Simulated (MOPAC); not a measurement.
**C3H8OSi (SMILES C=C[SiH](C)O) at PM6-DH+**

What is the adiabatic ionisation energy of C3H8OSi at PM6-DH+? 

Program for the calculation: MOPAC 23.2.5.

9 further runs of the same task are left out: 1 that didn't finish, 8 set aside as unsound or not needed.

## Step 1: The molecule

C3H8OSi has 13 atoms, charge 0, and is taken as a singlet. SMILES: `C=C[SiH](C)O`. All atoms were displaced at random from a relaxed shape. The run starts from this shape.

Bond lengths: C1–C2 1.337 Å, C2–Si3 1.854 Å, Si3–C4 1.881 Å, Si3–O5 1.649 Å, C1–H6 1.091 Å, C1–H7 1.097 Å, C2–H8 1.085 Å, Si3–H9 1.470 Å, C4–H10 1.093 Å, C4–H11 1.092 Å, C4–H12 1.097 Å, O5–H13 0.957 Å. Some angles: C1–C2–Si3 123.8°, C2–Si3–C4 109.6°, C2–Si3–O5 110.0°, C4–Si3–O5 112.2°, C1–C2–H8 117.4°, Si3–C2–H8 118.8°, C2–C1–H6 121.8°, C2–C1–H7 121.1°, C2–Si3–H9 110.9°, C4–Si3–H9 108.4°.

## Step 2: A structure relaxation at PM6-DH+

Input file run.mop:

```
CYCLES=300 GRADIENTS MULLIK SINGLET DISP EF GNORM=0.02 PM6-DH+ AUX(PRECISION=6) THREADS=1
C3H8OSi, PM6-DH+

C -0.462402 1 1.376461 1 1.748258 1
C -0.345529 1 0.139135 1 1.256296 1
Si 0.695382 1 -0.291907 1 -0.216584 1
C -0.303804 1 -1.349902 1 -1.407780 1
O 1.261363 1 1.084345 1 -0.928020 1
H -1.093547 1 1.595387 1 2.610935 1
H 0.073291 1 2.219664 1 1.294009 1
H -0.908308 1 -0.647762 1 1.747297 1
H 1.888797 1 -1.048246 1 0.188412 1
H -0.642009 1 -2.272060 1 -0.928811 1
H 0.304727 1 -1.600460 1 -2.279253 1
H -1.192454 1 -0.823403 1 -1.775815 1
H 0.625184 1 1.670003 1 -1.337650 1
```

On the command line:

```
$ mopac run.mop
```

run.out:

```text
MOPAC v23.2.5
PM6-DH+ CALCULATION RESULTS
[...]
 *  GNORM      - EXIT WHEN GRADIENT NORM DROPS BELOW 0.020
[...]
           Empirical Formula: C3 H8 O Si  =    13 atoms
      MOLECULAR POINT GROUP   :   C1
[...]
          *                 WARNING                   *
          *                                           *
[...]
          *              END OF WARNING               *
          *                                           *
[...]
 CYCLE:     1 TIME:   0.008 TIME LEFT:  2.00D  GRAD.:    60.303 HEAT: -72.79785
[...]
 CYCLE:   127 TIME:   0.008 TIME LEFT:  2.00D  GRAD.:     0.013 HEAT: -83.50752
[...]
     SCF FIELD WAS ACHIEVED
[...]
                              SUM =        -83.50752 KCAL/MOL = FINAL HEAT OF FORMATION
          TOTAL ENERGY            =       -842.31086 EV
          ELECTRONIC ENERGY       =      -2894.54174 EV
          CORE-CORE REPULSION     =       2052.23088 EV
          COSMO AREA              =        133.49 SQUARE ANGSTROMS
          COSMO VOLUME            =        123.85 CUBIC ANGSTROMS
          GRADIENT NORM           =          0.01300          =       0.00361 PER ATOM
          IONIZATION POTENTIAL    =          9.943940 EV
          HOMO LUMO ENERGIES (EV) =         -9.944  0.606
          NO. OF FILLED LEVELS    =         15
          MOLECULAR WEIGHT        =         88.1811         POINT GROUP:  C1
[...]
              NET ATOMIC CHARGES AND DIPOLE CONTRIBUTIONS
  ATOM NO.   TYPE          CHARGE      No. of ELECS.   s-Pop       p-Pop       d-Pop
    1          C          -0.247765        4.2478     1.11709     3.13068
    2          C          -0.313923        4.3139     1.13016     3.18376
    3         Si           0.397929        3.6021     1.08333     1.46149     1.05725
    4          C          -0.694634        4.6946     1.07791     3.61672
    5          O          -0.490738        6.4907     1.53472     4.95601
    6          H           0.129831        0.8702     0.87017
    7          H           0.135614        0.8644     0.86439
    8          H           0.152942        0.8471     0.84706
    9          H           0.038215        0.9618     0.96179
   10          H           0.184577        0.8154     0.81542
   11          H           0.181381        0.8186     0.81862
   12          H           0.181476        0.8185     0.81852
[...]
 DIPOLE           X         Y         Z       TOTAL
 POINT-CHG.     0.624     0.095    -0.270     0.687
 HYBRID        -0.928     0.711    -0.379     1.229
 SUM           -0.304     0.806    -0.649     1.078
[...]
 * JOB ENDED NORMALLY *
[...]
```

Wall time 0.97 s (1 thread of AMD EPYC 7R43 (Zen 3), shared host).

Step by step:

```
step  energy from the first frame kept (eV)  largest force (eV/Å)
   0                                 0.0000                1.7943
   6                                -0.2245                1.2191
  12                                -0.3756                0.7412
  18                                -0.4308                0.2819
  24                                -0.4500                0.0891
  30                                -0.4521                0.0257
  36                                -0.4529                0.0189
  42                                -0.4541                0.0293
  48                                -0.4556                0.0388
  54                                -0.4571                0.1724
  60                                -0.4582                0.0193
  66                                -0.4592                0.0178
  72                                -0.4596                0.0235
  78                                -0.4608                0.0318
  84                                -0.4629                0.0395
  90                                -0.4642                0.0117
  96                                -0.4642                0.0596
 102                                -0.4644                0.0043
 108                                -0.4644                0.0098
 114                                -0.4644                0.0094
 120                                -0.4644                0.0013
 126                                -0.4644                0.0003
```

After the run. Bond lengths: C1–C2 1.331 Å, C2–Si3 1.844 Å, Si3–C4 1.848 Å, Si3–O5 1.582 Å, C1–H6 1.084 Å, C1–H7 1.083 Å, C2–H8 1.107 Å, Si3–H9 1.448 Å, C4–H10 1.105 Å, C4–H11 1.100 Å, C4–H12 1.100 Å, O5–H13 0.886 Å. Some angles: C1–C2–Si3 129.5°, C2–Si3–C4 109.5°, C2–Si3–O5 112.5°, C4–Si3–O5 111.9°, C1–C2–H8 120.1°, Si3–C2–H8 110.4°, C2–C1–H6 123.4°, C2–C1–H7 124.2°, C2–Si3–H9 107.8°, C4–Si3–H9 110.1°.

## Step 3: The doublet cation: a structure relaxation at PM6-DH+

Input file run.mop:

```
PM6-DH+ DISP DOUBLET CHARGE=1 UHF CYCLES=300 GNORM=0.05 THREADS=1 AUX(PRECISION=6)
PM6-DH+ optimise

C -0.701198 1 1.303585 1 1.694320 1
C -0.157812 1 0.149584 1 1.315348 1
Si 0.715046 1 -0.276214 1 -0.252039 1
C -0.418449 1 -1.239202 1 -1.348198 1
O 1.302142 1 0.997796 1 -0.982738 1
H -1.200526 1 1.443303 1 2.646213 1
H -0.698452 1 2.204246 1 1.093063 1
H -0.200083 1 -0.731473 1 1.985013 1
H 1.874198 1 -1.074735 1 0.089421 1
H -0.705983 1 -2.169002 1 -0.824078 1
H 0.060809 1 -1.521309 1 -2.297612 1
H -1.341429 1 -0.693021 1 -1.590956 1
H 1.572962 1 1.730462 1 -1.400106 1
```

On the command line:

```
$ mopac run.mop
```

run.out:

```text
MOPAC v23.2.5
PM6-DH+ CALCULATION RESULTS
[...]
 *  GNORM      - EXIT WHEN GRADIENT NORM DROPS BELOW 0.050
[...]
           Empirical Formula: C3 H8 O Si  =    13 atoms
      MOLECULAR POINT GROUP   :   C1
[...]
          *                 WARNING                   *
          *                                           *
[...]
          *              END OF WARNING               *
          *                                           *
[...]
 CYCLE:     1 TIME:   0.023 TIME LEFT:  2.00D  GRAD.:   152.355 HEAT:  136.5454
[...]
 CYCLE:   146 TIME:   0.000 TIME LEFT:  2.00D  GRAD.:     0.048 HEAT:  116.1000
[...]
     SCF FIELD WAS ACHIEVED
[...]
                              SUM =        116.09779 KCAL/MOL = FINAL HEAT OF FORMATION
          TOTAL ENERGY            =       -833.65349 EV
          ELECTRONIC ENERGY       =      -2885.73819 EV
          CORE-CORE REPULSION     =       2052.08470 EV
          COSMO AREA              =        133.70 SQUARE ANGSTROMS
          COSMO VOLUME            =        124.93 CUBIC ANGSTROMS
          GRADIENT NORM           =          0.04833          =       0.01341 PER ATOM
          IONIZATION POTENTIAL    =         14.944130 EV
          ALPHA SOMO LUMO (EV)    =        -14.944 -5.905
          BETA  SOMO LUMO (EV)    =        -15.057 -7.021
          NO. OF ALPHA ELECTRONS  =         15
          NO. OF BETA  ELECTRONS  =         14
          MOLECULAR WEIGHT        =         88.1811         POINT GROUP:  C1
[...]
              NET ATOMIC CHARGES AND DIPOLE CONTRIBUTIONS
  ATOM NO.   TYPE          CHARGE      No. of ELECS.   s-Pop       p-Pop       d-Pop
    1          C          -0.057163        4.0572     1.15918     2.89798
    2          C          -0.183914        4.1839     1.19514     2.98877
    3         Si           0.698755        3.3012     1.04777     1.30896     0.94452
    4          C          -0.749677        4.7497     1.08628     3.66340
    5          O          -0.483901        6.4839     1.54616     4.93774
    6          H           0.220767        0.7792     0.77923
    7          H           0.215867        0.7841     0.78413
    8          H           0.257906        0.7421     0.74209
    9          H           0.045808        0.9542     0.95419
   10          H           0.219101        0.7809     0.78090
   11          H           0.229316        0.7707     0.77068
   12          H           0.211140        0.7889     0.78886
[...]
 DIPOLE           X         Y         Z       TOTAL
 POINT-CHG.    -0.765     1.166     3.012     3.319
 HYBRID        -0.920     0.684    -0.222     1.168
 SUM           -1.685     1.850     2.790     3.747
[...]
                    (S**2)  =    0.755826
[...]
 * JOB ENDED NORMALLY *
[...]
```

Run time: 1.7 s. Hardware: 1 thread of AMD EPYC 7R43 (Zen 3), shared host.

Step by step:

```
step  energy from the first frame kept (eV)  largest force (eV/Å)
   0                                 0.0000                4.5373
   6                                -0.5317                1.7819
  12                                -0.5718                0.2952
  18                                -0.5860                0.3130
  24                                -0.6603                0.3237
  30                                -0.8019                0.7586
  36                                -0.8609                0.5379
  42                                -0.8779                0.0680
  48                                -0.8834                0.0309
  54                                -0.8844                0.0335
  60                                -0.8849                0.0189
  66                                -0.8850                0.0112
  72                                -0.8847                0.0719
  78                                -0.8859                0.0126
  84                                -0.8856                0.2083
  90                                -0.8860                0.0085
  96                                -0.8861                0.0149
 102                                -0.8861                0.0034
 108                                -0.8861                0.0260
 114                                -0.8860                0.0918
 120                                -0.8863                0.0227
 126                                -0.8865                0.0085
 132                                -0.8866                0.0042
 138                                -0.8866                0.0028
 144                                -0.8866                0.0010
 145                                -0.8866                0.0011
```

After the run. Bond lengths: C1–C2 1.328 Å, C2–Si3 1.963 Å, Si3–C4 1.815 Å, Si3–O5 1.566 Å, C1–H6 1.106 Å, C1–H7 1.101 Å, C2–H8 1.106 Å, Si3–H9 1.440 Å, C4–H10 1.112 Å, C4–H11 1.117 Å, C4–H12 1.103 Å, O5–H13 0.912 Å. Some angles: C1–C2–Si3 123.1°, C2–Si3–C4 101.6°, C2–Si3–O5 108.4°, C4–Si3–O5 117.6°, C1–C2–H8 133.6°, Si3–C2–H8 102.9°, C2–C1–H6 122.8°, C2–C1–H7 125.1°, C2–Si3–H9 103.4°, C4–Si3–H9 117.1°.

## Step 4: Results

At PM6-DH+:

```
                                                               quantity           value
                                run 1, PM6-DH+: total energy at the end    -30.95435 Eh
                                          run 1, PM6-DH+: dipole moment          1.08 D
                                            run 1, PM6-DH+: HOMO energy        -9.94 eV
                                            run 1, PM6-DH+: LUMO energy         0.61 eV
                                          run 1, PM6-DH+: HOMO–LUMO gap        10.55 eV
                                      run 1, PM6-DH+: dispersion energy    -3.43 kJ/mol
                                      run 1, PM6-DH+: heat of formation  -83.5 kcal/mol
                                doublet cation: total energy at the end    -30.63620 Eh
                             doublet cation: HOMO energy (over α and β)       -14.94 eV
                             doublet cation: LUMO energy (over α and β)        -7.02 eV
                                      doublet cation: dispersion energy    -3.59 kJ/mol
                                      doublet cation: heat of formation  116.1 kcal/mol
                                                   doublet cation: ⟨S²⟩           0.756
adiabatic ionisation energy (to the doublet cation, no zero-point term)        8.656 eV
```

The adiabatic ionisation energy (to the doublet cation, no zero-point term) is 8.66 eV (200 kcal/mol). The optimisation (run 1, PM6-DH+) took 126 steps and changed the energy by -0.464 eV. The optimisation (doublet cation) took 145 steps and changed the energy by -0.887 eV.
